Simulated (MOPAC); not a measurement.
**CH7InN2 (SMILES [CH3][In]([NH2])[NH2]) at MNDO**

Aim: a geometry optimisation of CH7InN2. 

The calculation is run with MOPAC 23.2.5.

5 further runs of the same task are left out: 5 set aside as unsound or not needed.

### 1 Starting point

The species is CH7InN2 (11 atoms), meant as a singlet with charge 0. As SMILES, `[CH3][In]([NH2])[NH2]`. All atoms were displaced at random from a relaxed shape. The run starts from this shape.

Bond lengths: C1–In2 2.132 Å, In2–N3 2.015 Å, In2–N4 2.017 Å, C1–H5 1.097 Å, C1–H6 1.087 Å, C1–H7 1.098 Å, N3–H8 1.004 Å, N3–H9 1.012 Å, N4–H10 1.021 Å, N4–H11 1.009 Å. Some angles: C1–In2–N3 123.4°, C1–In2–N4 123.0°, N3–In2–N4 112.8°, In2–C1–H5 110.9°, In2–C1–H6 111.6°, In2–C1–H7 111.0°, In2–N3–H8 118.2°, In2–N3–H9 119.0°, In2–N4–H10 120.4°, In2–N4–H11 119.2°.

### 2 A structure relaxation at MNDO

The input, mol.mop:

```
MNDO CYCLES=300 GNORM=0.01 BONDS MULLIK EF DISP AUX(PRECISION=9) THREADS=1
job CH7InN2
[CH3][In]([NH2])[NH2]
C     -1.178769     1.557946    -0.084262
In     0.113435    -0.134513     0.015606
N      0.693530    -0.988593     1.746393
N      1.122510    -0.843059    -1.580850
H     -0.898948     2.216364    -0.916508
H     -1.136873     2.147104     0.828800
H     -2.224745     1.248589    -0.211878
H      0.093824    -0.895475     2.546376
H      1.077289    -1.924709     1.727843
H      0.780154    -0.670909    -2.527654
H      1.515765    -1.771306    -1.542088
```

On the command line:

```bash
$ mopac mol.mop
```

mol.out:

```text
MOPAC v23.2.5
MNDO CALCULATION RESULTS
[...]
 *  GNORM      - EXIT WHEN GRADIENT NORM DROPS BELOW 0.010
[...]
           Empirical Formula: C H7 N2 In  =    11 atoms
      MOLECULAR POINT GROUP   :   Cs
[...]
 CYCLE:     1 TIME:   0.000 TIME LEFT:  2.00D  GRAD.:   108.309 HEAT:  55.16294
[...]
 CYCLE:    57 TIME:   0.000 TIME LEFT:  2.00D  GRAD.:     0.025 HEAT:  46.79545
[...]
     SCF FIELD WAS ACHIEVED
[...]
                              SUM =         46.79545 KCAL/MOL = FINAL HEAT OF FORMATION
          TOTAL ENERGY            =       -695.05119 EV
          ELECTRONIC ENERGY       =      -1935.30190 EV
          CORE-CORE REPULSION     =       1240.25071 EV
          COSMO AREA              =        129.49 SQUARE ANGSTROMS
          COSMO VOLUME            =        112.89 CUBIC ANGSTROMS
          GRADIENT NORM           =          0.02530          =       0.00763 PER ATOM
          IONIZATION POTENTIAL    =          9.506521 EV
          HOMO LUMO ENERGIES (EV) =         -9.507 -0.421
          NO. OF FILLED LEVELS    =         12
          MOLECULAR WEIGHT        =        161.8997         POINT GROUP:  Cs
[...]
                             CARTESIAN COORDINATES
   1    C       -1.207528277     1.606306843    -0.084260231
   2   In        0.096384683    -0.125571321     0.010644486
   3    N        0.750641258    -0.997745060     1.881842296
   4    N        1.223332459    -0.837505872    -1.695980562
   5    H       -0.918121773     2.246515070    -0.933790228
   6    H       -1.128793594     2.185005106     0.850788642
   7    H       -2.252212516     1.278251245    -0.218877892
   8    H       -0.015669396    -1.056874390     2.520260025
   9    H        1.064512816    -1.934974742     1.737864657
  10    H        0.650688502    -0.829326454    -2.514652811
  11    H        1.498570755    -1.787904548    -1.559496940
           Empirical Formula: C H7 N2 In  =    11 atoms
[...]
              NET ATOMIC CHARGES AND DIPOLE CONTRIBUTIONS
  ATOM NO.   TYPE          CHARGE      No. of ELECS.   s-Pop       p-Pop
    1          C          -0.025863        4.0259     1.23285     2.79302
    2         In           0.431837        2.5682     1.26745     1.30072
    3          N          -0.359907        5.3599     1.64398     3.71593
    4          N          -0.360214        5.3602     1.64378     3.71644
    5          H           0.002965        0.9970     0.99703
    6          H           0.003131        0.9969     0.99687
    7          H          -0.005554        1.0056     1.00555
    8          H           0.077511        0.9225     0.92249
    9          H           0.079236        0.9208     0.92076
   10          H           0.077582        0.9224     0.92242
   11          H           0.079276        0.9207     0.92072
 DIPOLE           X         Y         Z       TOTAL
 POINT-CHG.    -1.822     0.625    -0.212     1.938
 HYBRID        -0.935    -1.603    -0.198     1.866
 SUM           -2.757    -0.978    -0.410     2.954
[...]
 * JOB ENDED NORMALLY *
[...]
```

It took 0.1 s on 1 thread of Intel Xeon 6975P-C (Granite Rapids), shared host.

The path in brief:

```
step  energy from the first frame kept (eV)  largest force (eV/Å)
   0                                 0.0000                2.8775
   3                                -0.2472                0.8336
   6                                -0.3181                0.9151
   9                                -0.3470                0.2944
  12                                -0.3554                0.1445
  15                                -0.3578                0.1110
  18                                -0.3595                0.0659
  21                                -0.3618                0.0547
  24                                -0.3622                0.0121
  27                                -0.3623                0.0169
  30                                -0.3624                0.0194
  33                                -0.3628                0.0093
  36                                -0.3628                0.0041
  39                                -0.3628                0.0047
  42                                -0.3628                0.0049
  45                                -0.3628                0.0009
  48                                -0.3628                0.0397
  51                                -0.3628                0.0132
  54                                -0.3628                0.0035
  56                                -0.3628                0.0008
```

After the run. Bond lengths: C1–In2 2.170 Å, In2–N3 2.166 Å, In2–N4 2.166 Å, C1–H5 1.102 Å, C1–H6 1.102 Å, C1–H7 1.103 Å, N3–H8 0.999 Å, N3–H9 0.999 Å, N4–H10 0.999 Å, N4–H11 0.999 Å. Some angles: C1–In2–N3 122.7°, C1–In2–N4 122.7°, N3–In2–N4 113.0°, In2–C1–H5 109.8°, In2–C1–H6 109.8°, In2–C1–H7 109.7°, In2–N3–H8 110.1°, In2–N3–H9 110.4°, In2–N4–H10 110.2°, In2–N4–H11 110.4°.

### 3 Outcome

Level: MNDO.

| quantity | value |
| --- | --- |
| total energy at the end | -25.54266 Eh |
| dipole moment | 2.95 D |
| HOMO energy | -9.51 eV |
| LUMO energy | -0.42 eV |
| HOMO–LUMO gap | 9.09 eV |
| heat of formation | 46.8 kcal/mol |

In words: At the final geometry: Bond lengths: C1–In2 2.170 Å, In2–N3 2.166 Å, In2–N4 2.166 Å, C1–H5 1.102 Å, C1–H6 1.102 Å, C1–H7 1.103 Å, N3–H8 0.999 Å, N3–H9 0.999 Å, N4–H10 0.999 Å, N4–H11 0.999 Å. Some angles: C1–In2–N3 122.7°, C1–In2–N4 122.7°, N3–In2–N4 113.0°, In2–C1–H5 109.8°, In2–C1–H6 109.8°, In2–C1–H7 109.7°, In2–N3–H8 110.1°, In2–N3–H9 110.4°, In2–N4–H10 110.2°, In2–N4–H11 110.4°. The optimisation took 56 steps and changed the energy by -0.363 eV. Mulliken charges run from -0.48 on N4 to +0.57 on In2.
